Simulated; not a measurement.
# C2H10BNSi2: molecular dynamics

The plan is to follow the molecule's vibrations and see whether its bonds hold. The start is relaxed first. Runs: 73 steps of 0.5 fs under a Langevin thermostat at 1500 K; 99 steps of 2 fs at constant energy, with velocities drawn for 2000 K; 113 steps of 0.25 fs at constant energy, with velocities drawn for 300 K. SMILES of the start: BC[SiH]([SiH3])N=C.

All numbers below are computed with an electronic-structure code (UKS PBE0-D4/STO-3G).

### Step 1. The starting structure

Bond lengths (14 of 15 bonds, heavy atoms first): B1–C2 1.568 Å, C2–Si3 1.846 Å, Si3–Si4 2.262 Å, Si3–N5 1.754 Å, N5–C6 1.305 Å, B1–H7 1.208 Å, B1–H8 1.141 Å, C2–H9 1.076 Å, C2–H10 1.104 Å, Si3–H11 1.484 Å, Si4–H12 1.520 Å, Si4–H13 1.400 Å, Si4–H14 1.400 Å, C6–H15 1.077 Å. Angles (14 of 25 angles, heavy atoms first): B1–C2–Si3 109.0°, C2–Si3–Si4 111.4°, C2–Si3–N5 111.6°, Si4–Si3–N5 110.2°, Si3–N5–C6 122.1°, B1–C2–H9 109.5°, B1–C2–H10 111.9°, Si3–C2–H9 108.0°, Si3–C2–H10 107.9°, C2–B1–H7 117.7°, C2–B1–H8 121.0°, C2–Si3–H11 110.2°, Si4–Si3–H11 105.2°, N5–Si3–H11 108.1°.

As a file:

```xyz
16

B    -1.5132   -0.7022   -1.2272
C    -0.2184    0.1536   -1.4530
Si    0.7145    0.2632    0.1366
Si    1.4614   -1.7680    0.7953
N    -0.2543    0.9923    1.4047
C    -0.7202    2.2071    1.3098
H    -2.3505   -0.2650   -0.4744
H    -1.7146   -1.6371   -1.8495
H     0.4124   -0.3338   -2.1751
H    -0.4557    1.1821   -1.7780
H     1.9348    1.0876   -0.0423
H     0.2159   -2.6049    1.0360
H     2.1078   -1.6497    2.0319
H     2.1967   -2.3704   -0.2324
H    -1.3296    2.5906    2.1109
H    -0.5099    2.8320    0.4510
```

### Step 2. Relaxing the start

File input.yaml:

```yaml
crystal:
  periodic: [false, false, false]
  atoms:
    - { symbol: B, position_ang: [-1.5132, -0.7022, -1.2272] }
    - { symbol: C, position_ang: [-0.2184, 0.1536, -1.453] }
    - { symbol: Si, position_ang: [0.7145, 0.2632, 0.1366] }
    - { symbol: Si, position_ang: [1.4614, -1.768, 0.7953] }
    - { symbol: "N", position_ang: [-0.2543, 0.9923, 1.4047] }
    - { symbol: C, position_ang: [-0.7202, 2.2071, 1.3098] }
    - { symbol: H, position_ang: [-2.3505, -0.265, -0.4744] }
    - { symbol: H, position_ang: [-1.7146, -1.6371, -1.8495] }
    - { symbol: H, position_ang: [0.4124, -0.3338, -2.1751] }
    - { symbol: H, position_ang: [-0.4557, 1.1821, -1.778] }
    - { symbol: H, position_ang: [1.9348, 1.0876, -0.0423] }
    - { symbol: H, position_ang: [0.2159, -2.6049, 1.036] }
    - { symbol: H, position_ang: [2.1078, -1.6497, 2.0319] }
    - { symbol: H, position_ang: [2.1967, -2.3704, -0.2324] }
    - { symbol: H, position_ang: [-1.3296, 2.5906, 2.1109] }
    - { symbol: H, position_ang: [-0.5099, 2.832, 0.451] }
magnetization:
  spin_polarized: true
basis:
  gaussian: { orbitals: STO-3G }
hamiltonian:
  xc: pbe0
  dispersion: d4
relax:
  f_tol: 0.02
  max_steps: 40
```

Launch:

```
$ dft run input.yaml --threads 1 --pin off --max-ram 2048MiB --backend cpu --events-out ev --progress --plain --runs-dir out
```

What it wrote (excerpt; [...] marks lines left out):

```text
Warning: RAYON_NUM_THREADS=1 ignored (pool sized by the plan → 1); use --threads N
[...]
Functional definition: PBE0
[...]
679 factors; integrals over basis functions are off by at most 1.4e-5 eV
[...]
mean field -19909.75945733 eV, -731.6701647372 hartree, gradient 9.1e-6 eV, S^2 0.000000; 0 other end points of the search recorded, 0 dependent functions left out
[...]
reference -19909.75947845 eV, -731.6701655135 hartree; 31, 31 occupied and 17, 17 virtual orbitals, 679 factors
relax step   1: F+E_penalty+E_count = -19910.11719245 eV  Δ(F+E_penalty+E_count) = +0.000e0 eV  max|allowed force component| = 3.703e0 eV/Å  Δτ_max = 0.0000 Å  (27 SCF iters, accepted)
[...]
relax step  13: F+E_penalty+E_count = -19910.76634628 eV  Δ(F+E_penalty+E_count) = -9.085e-3 eV  max|allowed force component| = 1.795e-1 eV/Å  Δτ_max = 0.1795 Å  (30 SCF iters, accepted)
[...]
relax step  14: F+E_penalty+E_count = -19910.75939630 eV  Δ(F+E_penalty+E_count) = +6.950e-3 eV  max|allowed force component| = 1.015e0 eV/Å  Δτ_max = 0.1597 Å  (29 SCF iters, rejected (line search))
[...]
682 factors; integrals over basis functions are off by at most 2.5e-5 eV
mean field -19910.41184268 eV, -731.6941394565 hartree, gradient 9.7e-6 eV, S^2 0.000000; 0 other end points of the search recorded, 0 dependent functions left out
[...]
reference -19910.41186321 eV, -731.6941402111 hartree; 31, 31 occupied and 17, 17 virtual orbitals, 682 factors
```

### Step 3. The log goes on: start relaxed

The log, continued:

```text
relax step  15: F+E_penalty+E_count = -19910.77540680 eV  Δ(F+E_penalty+E_count) = -9.061e-3 eV  max|allowed force component| = 1.363e-1 eV/Å  Δτ_max = 0.0798 Å  (29 SCF iters, accepted)
these checks for a lower state are left out or cut short: starts, cluster_reference, orbital_swaps, neighbouring_geometries, increment
682 factors; integrals over basis functions are off by at most 2.8e-5 eV
mean field -19910.40759508 eV, -731.6939833602 hartree, gradient 1.0e-5 eV, S^2 0.000000; 0 other end points of the search recorded, 0 dependent functions left out
the calculation of the forces begins
reference -19910.40761557 eV, -731.6939841133 hartree; 31, 31 occupied and 17, 17 virtual orbitals, 682 factors
relax step  16: F+E_penalty+E_count = -19910.77095001 eV  Δ(F+E_penalty+E_count) = +4.457e-3 eV  max|allowed force component| = 4.515e-1 eV/Å  Δτ_max = 0.0992 Å  (29 SCF iters, rejected (line search))
these checks for a lower state are left out or cut short: starts, cluster_reference, orbital_swaps, neighbouring_geometries, increment
682 factors; integrals over basis functions are off by at most 2.6e-5 eV
mean field -19910.41633034 eV, -731.6943043749 hartree, gradient 2.1e-5 eV, S^2 0.000000; 0 other end points of the search recorded, 0 dependent functions left out
the calculation of the forces begins
reference -19910.41635083 eV, -731.6943051282 hartree; 31, 31 occupied and 17, 17 virtual orbitals, 682 factors
relax step  17: F+E_penalty+E_count = -19910.77992624 eV  Δ(F+E_penalty+E_count) = -4.519e-3 eV  max|allowed force component| = 1.686e-1 eV/Å  Δτ_max = 0.0486 Å  (29 SCF iters, accepted)
these checks for a lower state are left out or cut short: starts, cluster_reference, orbital_swaps, neighbouring_geometries, increment
682 factors; integrals over basis functions are off by at most 2.7e-5 eV
mean field evaluation 128: about -19910.5020 eV, gradient 1.9e-2 eV
mean field -19910.41864181 eV, -731.6943893200 hartree, gradient 2.0e-5 eV, S^2 0.000000; 0 other end points of the search recorded, 0 dependent functions left out
the calculation of the forces begins
reference -19910.41866229 eV, -731.6943900727 hartree; 31, 31 occupied and 17, 17 virtual orbitals, 682 factors
relax step  18: F+E_penalty+E_count = -19910.78240585 eV  Δ(F+E_penalty+E_count) = -2.480e-3 eV  max|allowed force component| = 9.196e-2 eV/Å  Δτ_max = 0.0492 Å  (29 SCF iters, accepted)
these checks for a lower state are left out or cut short: starts, cluster_reference, orbital_swaps, neighbouring_geometries, increment
682 factors; integrals over basis functions are off by at most 2.7e-5 eV
mean field -19910.42195167 eV, -731.6945109553 hartree, gradient 2.4e-5 eV, S^2 0.000000; 0 other end points of the search recorded, 0 dependent functions left out
the calculation of the forces begins
reference -19910.42197217 eV, -731.6945117085 hartree; 31, 31 occupied and 17, 17 virtual orbitals, 682 factors
relax step  19: F+E_penalty+E_count = -19910.78579963 eV  Δ(F+E_penalty+E_count) = -3.394e-3 eV  max|allowed force component| = 7.527e-2 eV/Å  Δτ_max = 0.0750 Å  (29 SCF iters, accepted)
these checks for a lower state are left out or cut short: starts, cluster_reference, orbital_swaps, neighbouring_geometries, increment
682 factors; integrals over basis functions are off by at most 2.6e-5 eV
mean field -19910.42412508 eV, -731.6945908264 hartree, gradient 1.4e-5 eV, S^2 0.000000; 0 other end points of the search recorded, 0 dependent functions left out
the calculation of the forces begins
reference -19910.42414561 eV, -731.6945915811 hartree; 31, 31 occupied and 17, 17 virtual orbitals, 682 factors
relax step  20: F+E_penalty+E_count = -19910.78836526 eV  Δ(F+E_penalty+E_count) = -2.566e-3 eV  max|allowed force component| = 2.018e-1 eV/Å  Δτ_max = 0.1081 Å  (29 SCF iters, accepted)
these checks for a lower state are left out or cut short: starts, cluster_reference, orbital_swaps, neighbouring_geometries, increment
682 factors; integrals over basis functions are off by at most 2.6e-5 eV
mean field -19910.42498759 eV, -731.6946225233 hartree, gradient 1.8e-5 eV, S^2 0.000000; 0 other end points of the search recorded, 0 dependent functions left out
the calculation of the forces begins
reference -19910.42500817 eV, -731.6946232795 hartree; 31, 31 occupied and 17, 17 virtual orbitals, 682 factors
relax step  21: F+E_penalty+E_count = -19910.78929828 eV  Δ(F+E_penalty+E_count) = -9.330e-4 eV  max|allowed force component| = 1.398e-1 eV/Å  Δτ_max = 0.0441 Å  (29 SCF iters, accepted)
these checks for a lower state are left out or cut short: starts, cluster_reference, orbital_swaps, neighbouring_geometries, increment
682 factors; integrals over basis functions are off by at most 2.5e-5 eV
mean field evaluation 160: about -19910.4258 eV, gradient 1.9e-5 eV
mean field -19910.42576721 eV, -731.6946511738 hartree, gradient 1.9e-5 eV, S^2 0.000000; 0 other end points of the search recorded, 0 dependent functions left out
the calculation of the forces begins
reference -19910.42578781 eV, -731.6946519306 hartree; 31, 31 occupied and 17, 17 virtual orbitals, 682 factors
relax step  22: F+E_penalty+E_count = -19910.79051328 eV  Δ(F+E_penalty+E_count) = -1.215e-3 eV  max|allowed force component| = 1.135e-1 eV/Å  Δτ_max = 0.0528 Å  (28 SCF iters, accepted)
these checks for a lower state are left out or cut short: starts, cluster_reference, orbital_swaps, neighbouring_geometries, increment
682 factors; integrals over basis functions are off by at most 2.3e-5 eV
mean field -19910.42561669 eV, -731.6946456422 hartree, gradient 1.8e-5 eV, S^2 0.000000; 0 other end points of the search recorded, 0 dependent functions left out
the calculation of the forces begins
reference -19910.42563730 eV, -731.6946463995 hartree; 31, 31 occupied and 17, 17 virtual orbitals, 682 factors
relax step  23: F+E_penalty+E_count = -19910.79049798 eV  Δ(F+E_penalty+E_count) = +1.530e-5 eV  max|allowed force component| = 9.384e-2 eV/Å  Δτ_max = 0.0374 Å  (29 SCF iters, rejected (line search))
these checks for a lower state are left out or cut short: starts, cluster_reference, orbital_swaps, neighbouring_geometries, increment
682 factors; integrals over basis functions are off by at most 2.4e-5 eV
mean field -19910.42636036 eV, -731.6946729715 hartree, gradient 1.5e-5 eV, S^2 0.000000; 0 other end points of the search recorded, 0 dependent functions left out
the calculation of the forces begins
reference -19910.42638096 eV, -731.6946737286 hartree; 31, 31 occupied and 17, 17 virtual orbitals, 682 factors
relax step  24: F+E_penalty+E_count = -19910.79108791 eV  Δ(F+E_penalty+E_count) = -5.746e-4 eV  max|allowed force component| = 6.619e-2 eV/Å  Δτ_max = 0.0183 Å  (30 SCF iters, accepted)
these checks for a lower state are left out or cut short: starts, cluster_reference, orbital_swaps, neighbouring_geometries, increment
682 factors; integrals over basis functions are off by at most 2.3e-5 eV
mean field -19910.42640519 eV, -731.6946746190 hartree, gradient 1.7e-5 eV, S^2 0.000000; 0 other end points of the search recorded, 0 dependent functions left out
the calculation of the forces begins
reference -19910.42642579 eV, -731.6946753762 hartree; 31, 31 occupied and 17, 17 virtual orbitals, 682 factors
relax step  25: F+E_penalty+E_count = -19910.79110504 eV  Δ(F+E_penalty+E_count) = -1.713e-5 eV  max|allowed force component| = 6.482e-2 eV/Å  Δτ_max = 0.0080 Å  (25 SCF iters, accepted)
these checks for a lower state are left out or cut short: starts, cluster_reference, orbital_swaps, neighbouring_geometries, increment
682 factors; integrals over basis functions are off by at most 2.4e-5 eV
mean field -19910.42636855 eV, -731.6946732726 hartree, gradient 2.3e-5 eV, S^2 0.000000; 0 other end points of the search recorded, 0 dependent functions left out
the calculation of the forces begins
reference -19910.42638916 eV, -731.6946740298 hartree; 31, 31 occupied and 17, 17 virtual orbitals, 682 factors
relax step  26: F+E_penalty+E_count = -19910.79127734 eV  Δ(F+E_penalty+E_count) = -1.723e-4 eV  max|allowed force component| = 1.859e-2 eV/Å  Δτ_max = 0.0151 Å  (25 SCF iters, accepted)
682 factors; integrals over basis functions are off by at most 2.4e-5 eV
mean field evaluation 192: about -19910.3348 eV, gradient 5.3e0 eV
mean field -19910.42636855 eV, -731.6946732726 hartree, gradient 2.3e-5 eV, S^2 0.000000; 1 other end points of the search recorded, 0 dependent functions left out
the calculation of the forces begins
reference -19910.42638916 eV, -731.6946740298 hartree; 31, 31 occupied and 17, 17 virtual orbitals, 682 factors
Total energy: -19910.79129794 eV, -731.7080841804 hartree
Atom 0 at    -1.382216    -0.477888    -1.272445 Å, force    -0.002798     0.003634    -0.001406 eV/Å
Atom 1 at    -0.142519     0.393195    -1.503642 Å, force     0.009292    -0.001724     0.003285 eV/Å
Atom 2 at     0.952986     0.333950     0.058130 Å, force    -0.000486    -0.016827    -0.005602 eV/Å
Atom 3 at     1.242310    -1.745815     0.872878 Å, force     0.001135     0.006110    -0.000482 eV/Å
Atom 4 at     0.357611     1.392259     1.401627 Å, force     0.002038     0.003251     0.003706 eV/Å
Atom 5 at    -0.847996     1.852795     1.322938 Å, force     0.013882    -0.006537     0.001274 eV/Å
Atom 6 at    -2.399928    -0.019740    -0.910512 Å, force    -0.000569     0.003818     0.000110 eV/Å
Atom 7 at    -1.309202    -1.643368    -1.390174 Å, force    -0.002799    -0.001549     0.002134 eV/Å
Atom 8 at     0.507854    -0.004976    -2.292086 Å, force     0.012935     0.003397     0.000861 eV/Å
Atom 9 at    -0.349898     1.448552    -1.710400 Å, force    -0.018592    -0.000194    -0.004910 eV/Å
Atom 10 at     2.224567     0.909860    -0.325447 Å, force     0.004931     0.002697    -0.001103 eV/Å
Atom 11 at     0.006068    -2.266053     1.404113 Å, force    -0.001634     0.000312     0.001308 eV/Å
Atom 12 at     2.230849    -1.740314     1.923559 Å, force     0.000339    -0.000781    -0.000717 eV/Å
Atom 13 at     1.695244    -2.626564    -0.176738 Å, force    -0.000781    -0.001576     0.000247 eV/Å
Atom 14 at    -1.232274     2.493427     2.138419 Å, force    -0.010964     0.002963    -0.001223 eV/Å
Atom 15 at    -1.576357     1.678079     0.504081 Å, force    -0.005929     0.003005     0.002517 eV/Å
Dipole moment:     0.060430    -0.040289    -0.213349 e Å
```

Wall time 2.5 min (1 thread of an x86-64 CPU, shared host); peak memory 0.21 GiB.

Relaxation path:

| step | energy from step 1 (eV) | largest force component (eV/Å) |
| --- | --- | --- |
| 1 | 0.0000 | 3.7033 |
| 2 | -0.2811 | 1.9840 |
| 3 | -0.4849 | 0.7348 |
| 4 | -0.5066 | 0.8322 |
| 5 | -0.5495 | 0.3722 |
| 6 | -0.5668 | 0.1734 |
| 7 | -0.5759 | 0.1786 |
| 8 | -0.5873 | 0.1246 |
| 9 | -0.5975 | 0.2587 |
| 10 | -0.5983 | 0.6178 |
| 11 | -0.6217 | 0.2934 |
| 12 | -0.6401 | 0.2352 |
| 13 | -0.6492 | 0.1795 |
| 14x | -0.6422 | 1.0149 |
| 15 | -0.6582 | 0.1363 |
| 16x | -0.6538 | 0.4515 |
| 17 | -0.6627 | 0.1686 |
| 18 | -0.6652 | 0.0920 |
| 19 | -0.6686 | 0.0753 |
| 20 | -0.6712 | 0.2018 |
| 21 | -0.6721 | 0.1398 |
| 22 | -0.6733 | 0.1135 |
| 23x | -0.6733 | 0.0938 |
| 24 | -0.6739 | 0.0662 |
| 25 | -0.6739 | 0.0648 |
| 26 | -0.6741 | 0.0186 |

Step 1 is the start. 3 steps were tried and not accepted (marked x).

After: Bond lengths (14 of 15 bonds, heavy atoms first): B1–C2 1.533 Å, C2–Si3 1.909 Å, Si3–Si4 2.252 Å, Si3–N5 1.811 Å, N5–C6 1.293 Å, B1–H7 1.173 Å, B1–H8 1.174 Å, C2–H9 1.097 Å, C2–H10 1.095 Å, Si3–H11 1.448 Å, Si4–H12 1.443 Å, Si4–H13 1.443 Å, Si4–H14 1.443 Å, C6–H15 1.106 Å. Angles (14 of 25 angles, heavy atoms first): B1–C2–Si3 108.9°, C2–Si3–Si4 113.5°, C2–Si3–N5 113.6°, Si4–Si3–N5 108.3°, Si3–N5–C6 118.0°, B1–C2–H9 112.4°, B1–C2–H10 115.0°, Si3–C2–H9 103.7°, Si3–C2–H10 107.0°, C2–B1–H7 121.7°, C2–B1–H8 119.9°, C2–Si3–H11 106.0°, Si4–Si3–H11 110.5°, N5–Si3–H11 104.6°.

### Step 4. Run 1

73 steps of 0.5 fs under a Langevin thermostat at 1500 K, from the relaxed start.

File input.yaml:

```yaml
crystal:
  periodic: [false, false, false]
  atoms:
    - { symbol: B, position_ang: [-1.382216, -0.477888, -1.272445] }
    - { symbol: C, position_ang: [-0.142519, 0.393195, -1.503642] }
    - { symbol: Si, position_ang: [0.952986, 0.33395, 0.05813] }
    - { symbol: Si, position_ang: [1.24231, -1.745815, 0.872878] }
    - { symbol: "N", position_ang: [0.357611, 1.392259, 1.401627] }
    - { symbol: C, position_ang: [-0.847996, 1.852795, 1.322938] }
    - { symbol: H, position_ang: [-2.399928, -0.01974, -0.910512] }
    - { symbol: H, position_ang: [-1.309202, -1.643368, -1.390174] }
    - { symbol: H, position_ang: [0.507854, -0.004976, -2.292086] }
    - { symbol: H, position_ang: [-0.349898, 1.448552, -1.7104] }
    - { symbol: H, position_ang: [2.224567, 0.90986, -0.325447] }
    - { symbol: H, position_ang: [0.006068, -2.266053, 1.404113] }
    - { symbol: H, position_ang: [2.230849, -1.740314, 1.923559] }
    - { symbol: H, position_ang: [1.695244, -2.626564, -0.176738] }
    - { symbol: H, position_ang: [-1.232274, 2.493427, 2.138419] }
    - { symbol: H, position_ang: [-1.576357, 1.678079, 0.504081] }
magnetization:
  spin_polarized: true
basis:
  gaussian: { orbitals: STO-3G }
hamiltonian:
  xc: pbe0
  dispersion: d4
md:
  timestep: 0.5
  n_steps: 73
  ensemble: nvt_langevin
  temperature: 1500.0
  initial_velocities: maxwell_boltzmann
  seed: 968339
  friction: 0.005
```

Launch:

```
$ dft run input.yaml --threads 1 --pin off --max-ram 2048MiB --backend cpu --events-out ev --progress --plain --runs-dir out
```

What it wrote (excerpt; [...] marks lines left out):

```text
Warning: RAYON_NUM_THREADS=1 ignored (pool sized by the plan → 1); use --threads N
[...]
Functional definition: PBE0
[...]
679 factors; integrals over basis functions are off by at most 1.7e-5 eV
[...]
mean field -19910.42633379 eV, -731.6946719951 hartree, gradient 1.5e-5 eV, S^2 0.000000; 0 other end points of the search recorded, 0 dependent functions left out
[...]
reference -19910.42635433 eV, -731.6946727498 hartree; 31, 31 occupied and 17, 17 virtual orbitals, 679 factors
[...]
md step    32: t =    16.00 fs  T =  1075.2 K  F+E_penalty+E_count = -19909.70257352 eV  E_kin = 2.223601 eV  (29 SCF iters, 3 dispersion substeps)
md step    33: t =    16.50 fs  T =  1047.1 K  F+E_penalty+E_count = -19909.62989224 eV  E_kin = 2.165529 eV  (30 SCF iters, 3 dispersion substeps)
md step    34: t =    17.00 fs  T =  1044.1 K  F+E_penalty+E_count = -19909.55219586 eV  E_kin = 2.159409 eV  (29 SCF iters, 3 dispersion substeps)
```

### Step 5. More of the same log: dynamics from the start

Output, continued (excerpt; [...] marks lines left out):

```text
md step    35: t =    17.50 fs  T =   988.5 K  F+E_penalty+E_count = -19909.48218453 eV  E_kin = 2.044473 eV  (29 SCF iters, 3 dispersion substeps)
[...]
md step    44: t =    22.00 fs  T =   586.5 K  F+E_penalty+E_count = -19908.77350488 eV  E_kin = 1.212998 eV  (29 SCF iters, 3 dispersion substeps)
[...]
Atom 12 at     1.676145    -1.972993     2.241320 Å, force     1.390452     0.197904     1.606304 eV/Å
Atom 13 at     1.962635    -2.481200     0.107329 Å, force     0.527162    -1.727895    -1.485416 eV/Å
Atom 14 at    -0.849901     2.834716     1.957565 Å, force     0.021031     1.227941    -0.013057 eV/Å
Atom 15 at    -1.609455     1.689136     0.918649 Å, force     0.688976    -0.472016    -1.624080 eV/Å
Dipole moment:    -0.019706    -0.173371    -0.175532 e Å
```

Run time: 6.1 min. Hardware: 1 thread of an x86-64 CPU, shared host; peak memory 0.2 GiB.

### Step 6. The trajectory

One step in 4; energies are changes from step 0:

| time (fs) | T (K) | potential energy change (meV/atom) |
| --- | --- | --- |
| 0.0 | 1406 | 0.0 |
| 2.0 | 1108 | 36.8 |
| 4.0 | 876 | 71.5 |
| 6.0 | 823 | 88.7 |
| 8.0 | 718 | 108.3 |
| 10.0 | 878 | 88.1 |
| 12.0 | 958 | 71.6 |
| 14.0 | 1124 | 57.9 |
| 16.0 | 1075 | 68.0 |
| 18.0 | 957 | 84.9 |
| 20.0 | 826 | 100.0 |
| 22.0 | 587 | 126.1 |
| 24.0 | 752 | 113.5 |
| 26.0 | 942 | 91.0 |
| 28.0 | 1035 | 86.0 |
| 30.0 | 898 | 97.1 |
| 32.0 | 948 | 95.9 |
| 34.0 | 830 | 115.6 |
| 36.0 | 725 | 129.7 |
| 36.5 | 773 | 126.2 |

time (fs), T (K) and a bar:
```
      0.0       1406 ##############################
      1.5       1216 #######################
      3.0        937 #############
      5.0        855 ##########
      6.5        766 #######
      8.0        718 #####
      9.5        855 ##########
     11.0        908 ############
     12.5        986 ###############
     14.5       1118 ###################
     16.0       1075 ##################
     17.5        989 ###############
     19.0        886 ###########
     20.5        738 ######
     22.0        587 
     24.0        752 ######
     25.5        915 ############
     27.0       1014 ################
     28.5        994 ###############
     30.0        898 ###########
     31.5        963 ##############
     33.5        883 ###########
     35.0        754 ######
     36.5        773 #######
```

(Continued in part 2 of 3.)
